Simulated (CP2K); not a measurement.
# C2H3ClSi (SMILES Cl[SiH]1C=C1): PM6

What is the vertical electron affinity of C2H3ClSi at PM6? 

Program for the calculation: CP2K 2026.2.

1 further run of the same task is left out (set aside as unsound or not needed).

**1. The system as given**

C2H3ClSi: 7 atoms, total charge 0, spin state singlet. SMILES: `Cl[SiH]1C=C1`. The shape is that of a GFN2-xTB optimisation.

Bond lengths: Cl1–Si2 2.016 Å, Si2–C3 1.860 Å, Si2–C4 1.860 Å, C3–C4 1.342 Å, Si2–H5 1.446 Å, C3–H6 1.076 Å, C4–H7 1.075 Å. Some angles: Cl1–Si2–C3 121.4°, Cl1–Si2–C4 121.5°, C3–Si2–C4 42.3°, Si2–C3–C4 68.9°, Si2–C4–C3 68.8°, Cl1–Si2–H5 110.4°, C3–Si2–H5 123.0°, C4–Si2–H5 122.8°, Si2–C3–H6 155.2°, C4–C3–H6 135.9°.

**2. Energy and gradient at PM6**

The input, mol.inp:

```
&GLOBAL
  PROJECT_NAME mol
  RUN_TYPE ENERGY_FORCE
  PRINT_LEVEL MEDIUM
&END
&FORCE_EVAL
  METHOD QUICKSTEP
  &DFT
    CHARGE 0
    MULTIPLICITY 1
    ! Quickstep
    &QS
      METHOD PM6
      EPS_DEFAULT 1.0E-10
      &SE
        &COULOMB
          CUTOFF [angstrom] 50
          RC_RANGE [angstrom] 0
        &END
        &EXCHANGE
          CUTOFF [angstrom] 50
          RC_RANGE [angstrom] 0
        &END
      &END
    &END
    &POISSON
      PERIODIC NONE
      POISSON_SOLVER ANALYTIC
    &END
    &SCF
      SCF_GUESS ATOMIC
      EPS_SCF 1.0E-06
      MAX_SCF 50
      &OT ON
        MINIMIZER DIIS
        PRECONDITIONER FULL_ALL
      &END
      &OUTER_SCF
        EPS_SCF 1.0E-06
        MAX_SCF 5
      &END
    &END
    ! extra output
    &PRINT
      &MOMENTS
        PERIODIC F
        REFERENCE COM
        MAX_MOMENT 1
      &END
      &MO_CUBES
        NLUMO 1
        NHOMO -1
        WRITE_CUBE F
      &END
      &HIRSHFELD OFF
      &END
    &END
  &END
  &SUBSYS
    ! box in angstrom
    &CELL
      ABC [angstrom] 13.9 12.7 13.4
      PERIODIC NONE
    &END
    &COORD
      Cl    -1.842870    -1.747740    -0.553650
      Si    -0.749340    -0.054180    -0.542640
      C      0.292820     0.414990     0.924200
      C      1.050460    -0.062780    -0.074700
      H     -1.318910     0.918290    -1.447940
      H      0.468940     0.780120     1.920490
      H      2.098900    -0.248720    -0.225770
    &END
    &TOPOLOGY
      &CENTER_COORDINATES
      &END
    &END
  &END
  &PRINT
    &FORCES ON
    &END
  &END
&END
```

The run is started by

```bash
$ OMP_NUM_THREADS=1 cp2k.psmp -i mol.inp > mol.out 2>&1
```

The program printed:

```text
CP2K| version string:                                       CP2K version 2026.2
[...]
 GLOBAL| Method name                                                        CP2K
[...]
 GLOBAL| Run type                                                   ENERGY_FORCE
[...]
                             - Atoms:                                          7
[...]
                             - Spherical basis functions:                     29
[...]
 Number of electrons:                                                         22
[...]
     1 OT DIIS     0.15E+00    0.0     0.27842416       -18.7522420464 -1.88E+01
[...]
     5 OT DIIS     0.15E+00    0.0     0.00000043       -22.5070128686 -2.79E-10
  *** SCF run converged in     5 steps ***
  Core-core repulsion energy [eV]:                           1015.52419632262297
  Core Hamiltonian energy [eV]:                              -967.39460801599091
  Two-electron integral energy [eV]:                        -1321.15310987946964
  Electronic energy [eV]:                                   -1627.97116295572573
  Total energy [eV]:                                         -612.44696663310276
  Atomic reference energy [eV]:                               613.03808918130130
  Heat of formation [kcal/mol]:                                13.63161087727454
[...]
 SE_DIPOLE| Moment [Debye]          0.30048686      -0.62643563       0.52697513
 SE_DIPOLE| Derivative [a.u.]       0.00000000       0.00000000       0.00000000
 *** WARNING in qs_scf_post_se.F:140 :: Printing of MO cube files not ***
 *** implemented for Semi-Empirical method.                           ***
 ENERGY| Total FORCE_EVAL ( QS ) energy [hartree]            -22.507012868659089
 FORCES| Atomic forces [hartree/bohr]
 FORCES|   Atom     x               y               z               |f|
 FORCES|      1 -1.80711667E-03 -1.54959399E-04 -1.31243379E-03   2.23878662E-03
 FORCES|      2  4.46097726E-02  5.36062769E-03  3.11074201E-02   5.46483277E-02
 FORCES|      3 -3.17616615E-02  5.28965761E-03  3.44529194E-04   3.22009677E-02
 FORCES|      4 -9.15320050E-03 -9.25443323E-03 -2.91819094E-02   3.19532385E-02
 FORCES|      5 -1.63661363E-04 -3.66026684E-04  1.47803884E-04   4.27324892E-04
 FORCES|      6  1.91105990E-03 -2.23159071E-03 -4.17851512E-03   5.10804617E-03
 FORCES|      7 -3.63519239E-03  1.35672474E-03  3.07310519E-03   4.94967688E-03
 FORCES| Sum    -2.22044605E-16  3.46944695E-16 -6.93889390E-17
 FORCES| Total atomic force                                       4.17719108E-16
[...]
```

Wall time 2 s (1 thread of AMD EPYC 7R43 (Zen 3), shared host); peak memory 0.18 GiB.

**3. The doublet anion, same level**

The input, gas.inp:

```
&FORCE_EVAL
  METHOD QS
  &DFT
    CHARGE -1
    MULTIPLICITY 2
    LSD T
    &QS
      METHOD PM6
      EPS_DEFAULT 1.0E-10
      &SE
        &COULOMB
          CUTOFF [angstrom] 50
          RC_RANGE [angstrom] 0
        &END COULOMB
        &EXCHANGE
          CUTOFF [angstrom] 50
          RC_RANGE [angstrom] 0
        &END EXCHANGE
      &END SE
    &END QS
    &POISSON
      PERIODIC NONE
      POISSON_SOLVER ANALYTIC
    &END POISSON
    &SCF
      SCF_GUESS ATOMIC
      EPS_SCF 1.0E-06
      MAX_SCF 30
      &OT ON
        MINIMIZER CG
        PRECONDITIONER FULL_ALL
      &END OT
      &OUTER_SCF
        EPS_SCF 1.0E-06
        MAX_SCF 5
      &END OUTER_SCF
    &END SCF
    &PRINT
      &MOMENTS
        PERIODIC F
        REFERENCE COM
        MAX_MOMENT 1
      &END MOMENTS
      &MO_CUBES
        NLUMO 5
        NHOMO -1
        WRITE_CUBE F
      &END MO_CUBES
      &HIRSHFELD OFF
      &END HIRSHFELD
    &END PRINT
  &END DFT
  &SUBSYS
    &CELL
      ABC [angstrom] 13.9 12.7 13.4
      PERIODIC NONE
    &END CELL
    &COORD
      Cl    -1.842870    -1.747740    -0.553650
      Si    -0.749340    -0.054180    -0.542640
      C      0.292820     0.414990     0.924200
      C      1.050460    -0.062780    -0.074700
      H     -1.318910     0.918290    -1.447940
      H      0.468940     0.780120     1.920490
      H      2.098900    -0.248720    -0.225770
    &END COORD
    &TOPOLOGY
      &CENTER_COORDINATES
      &END CENTER_COORDINATES
    &END TOPOLOGY
  &END SUBSYS
  &PRINT
    &FORCES ON
    &END FORCES
  &END PRINT
&END FORCE_EVAL

&GLOBAL
  PROJECT gas
  RUN_TYPE ENERGY_FORCE
  PRINT_LEVEL MEDIUM
&END GLOBAL
```

The run is started by

```bash
$ OMP_NUM_THREADS=1 cp2k.psmp -i gas.inp > gas.out 2>&1
```

The program printed:

```text
CP2K| version string:                                       CP2K version 2026.2
[...]
 GLOBAL| Method name                                                        CP2K
[...]
 GLOBAL| Run type                                                   ENERGY_FORCE
[...]
                             - Atoms:                                          7
[...]
                             - Spherical basis functions:                     29
[...]
 Number of electrons:                                                         12
[...]
     1 OT CG       0.15E+00    0.0     0.13981533       -18.8391709570 -1.88E+01
[...]
    14 OT CG       0.10E+01    0.0     0.00000043       -22.5399411137 -3.47E-10
  *** SCF run converged in    14 steps ***
  Core-core repulsion energy [eV]:                           1015.52419632262297
  Core Hamiltonian energy [eV]:                              -991.86871202969451
  Two-electron integral energy [eV]:                        -1273.99694808288473
  Electronic energy [eV]:                                   -1628.86718607113676
  Total energy [eV]:                                         -613.34298974851390
  Atomic reference energy [eV]:                               613.03808918130130
  Heat of formation [kcal/mol]:                                -7.03117467125848
[...]
 SE_DIPOLE| Moment [Debye]         -0.35039343       0.16751041      -0.35066002
 SE_DIPOLE| Derivative [a.u.]       0.00000000       0.00000000       0.00000000
 *** WARNING in qs_scf_post_se.F:140 :: Printing of MO cube files not ***
 *** implemented for Semi-Empirical method.                           ***
 ENERGY| Total FORCE_EVAL ( QS ) energy [hartree]            -22.539941113755397
 FORCES| Atomic forces [hartree/bohr]
 FORCES|   Atom     x               y               z               |f|
 FORCES|      1 -2.99967991E-03 -5.24412127E-03  2.80403211E-04   6.04793464E-03
 FORCES|      2  2.63188703E-04 -2.00196416E-02  9.67961995E-03   2.22384883E-02
 FORCES|      3 -7.38597897E-03  1.11377285E-02  7.33749678E-03   1.52460008E-02
 FORCES|      4  7.87056234E-03  1.28051868E-03 -1.26201139E-02   1.49282535E-02
 FORCES|      5  6.09923823E-03  1.52069520E-02 -2.65915487E-03   1.65988916E-02
 FORCES|      6  2.27724371E-03 -3.87161228E-03 -6.52542650E-03   7.92189445E-03
 FORCES|      7 -6.12457411E-03  1.51017588E-03  4.50717529E-03   7.75278455E-03
 FORCES| Sum    -1.66533454E-16  1.94289029E-16  1.38777878E-17
 FORCES| Total atomic force                                       2.56269801E-16
[...]
```

Run time: 2.8 s. Hardware: 1 thread of AMD EPYC 7R43 (Zen 3), shared host; peak memory 0.18 GiB.

**4. Results**

At PM6:

| quantity | value |
| --- | --- |
| singlet C2H3ClSi: total energy | -22.50701 Eh |
| singlet C2H3ClSi: dipole moment | 0.87 D |
| singlet C2H3ClSi: heat of formation at this unrelaxed shape | 13.6 kcal/mol |
| singlet C2H3ClSi: largest force on an atom | 2.810 eV/Å |
| doublet anion: total energy | -22.53994 Eh |
| doublet anion: heat of formation at this unrelaxed shape | -7.0 kcal/mol |
| doublet anion: largest force on an atom | 1.144 eV/Å |
| vertical electron affinity (to the doublet anion) | 0.896 eV |

What this shows: At fixed nuclei the extra electron is bound by 0.90 eV (86.5 kJ/mol). The largest force (singlet C2H3ClSi) is 2.81 eV/Å: the shape isn't a stationary point for this species at this level. A minimal valence basis can't be trusted even for the sign of an electron affinity.
